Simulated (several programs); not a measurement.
**SrTe (wurtzite) from semi-empirical methods to plane-wave DFT**

SrTe in the wurtzite structure (no longer in that coordination), relaxed with r2SCAN in the unnamed code, was computed with several methods. The symmetry is P6_3/mmc (No. 194, hexagonal); conventional cell a = 5.677 Å, c = 6.642 Å, 46.35 Å³ an atom. Around Sr lie 5 Te at 3.28–3.32 Å; around Te lie 5 Sr at 3.28–3.32 Å. The structure was generated, not taken from experiment, and needn't be the ground state; spin polarisation is off.

```cif
data_structure
_symmetry_space_group_name_H-M 'P6_3/mmc'
_symmetry_Int_Tables_number 194
_cell_length_a 5.6771
_cell_length_b 5.6771
_cell_length_c 6.6418
_cell_angle_alpha 90.000
_cell_angle_beta 90.000
_cell_angle_gamma 120.000
_cell_volume 185.38
loop_
_atom_site_label
_atom_site_type_symbol
_atom_site_symmetry_multiplicity
_atom_site_Wyckoff_symbol
_atom_site_fract_x
_atom_site_fract_y
_atom_site_fract_z
_atom_site_occupancy
Sr1 Sr 2 d 0.33333 0.66667 0.75000 1
Te1 Te 2 c 0.33333 0.66667 0.25000 1
```

Gaps and times are for a single point on this cell; volume and bulk modulus come from each method's own relaxation or energy curve at fixed shape, which is too stiff where a cell has free coordinates or axes. Times are rough, from shared hosts (Arm Neoverse V1). A dagger marks a closed or tiny gap in a crystal that DFT finds insulating: a failure of the method or a wrong SCF state. A double dagger marks a value from a curve with shape and coordinates held. A star marks a curve whose lowest point is an end point. PM6 (MOPAC), PM7 (MOPAC), GFN1-xTB (tblite), GFN2-xTB (tblite) treat a cluster of cells at its zone centre, which samples few k points: where these miss a band edge, the gap comes out too large for that reason alone. Gaps from k meshes are read at a limited set of points (mesh, symmetry points, PBE's band edges), so each method's own least gap may be somewhat smaller. xTB and the PM methods were fitted mostly to molecules, and can miss a solid's gap by electronvolts. Minimal bases can be far off for gaps. Times of the plane-wave ladder aren't listed, since it ran on unlike processors and cards. GLLB-SC's gap includes the derivative discontinuity. G0W0 is at finite bands, cutoff and mesh. d marks a direct gap, i an indirect one (no mark: not told apart), a dash a value that wasn't computed or didn't pass its checks.

```tsv
method	kind	gap (eV)	own volume (Å³/atom)	bulk modulus (GPa)	atoms computed	processor time
PM6 (MOPAC)	semi-empirical	5.62	–	–	cluster	–
PM7 (MOPAC)	semi-empirical	7.61	–	–	cluster	–
light PBE (260 eV and a coarse mesh)	light plane-wave	2.15 i	–	–	4	2.2 s
GFN1-xTB (tblite)	tight binding	3.09	–	–	cluster	–
GFN2-xTB (tblite)	tight binding	0.02†	51.41*‡	10*‡	cluster	–
PBE/SZV (CP2K)	small basis	1.36 d	51.77*‡	21*‡	4	–
PBE	semilocal	2.15 i	46.69	25‡	4	–
PBE/DZVP (CP2K)	small basis	2.40 d	47.02‡	25‡	4	–
r2SCAN	semilocal	2.54 i	46.35	27‡	4	–
PBE/single zeta (GPAW)	small basis	2.34 i	–	–	4	–
GLLB-SC (GPAW)	model potential	4.12	–	–	4	–
G0W0@PBE (80 eV screening cutoff)	many-body	3.25	–	–	4	–
```

Against r2SCAN (2.54 eV) and with closed or daggered gaps left aside, the nearest gap at the points sampled is that of PBE/DZVP (CP2K) (-0.14 eV) and the farthest that of PM7 (MOPAC) (+5.07 eV). r2SCAN is only a yardstick of convenience: semilocal gaps usually lie below measured ones, which GLLB-SC and hybrids aim to mend.

Volumes against r2SCAN's: PBE +0.7 %.

Spin-orbit coupling is left out, which matters wherever the heavy atoms make up the band edges.
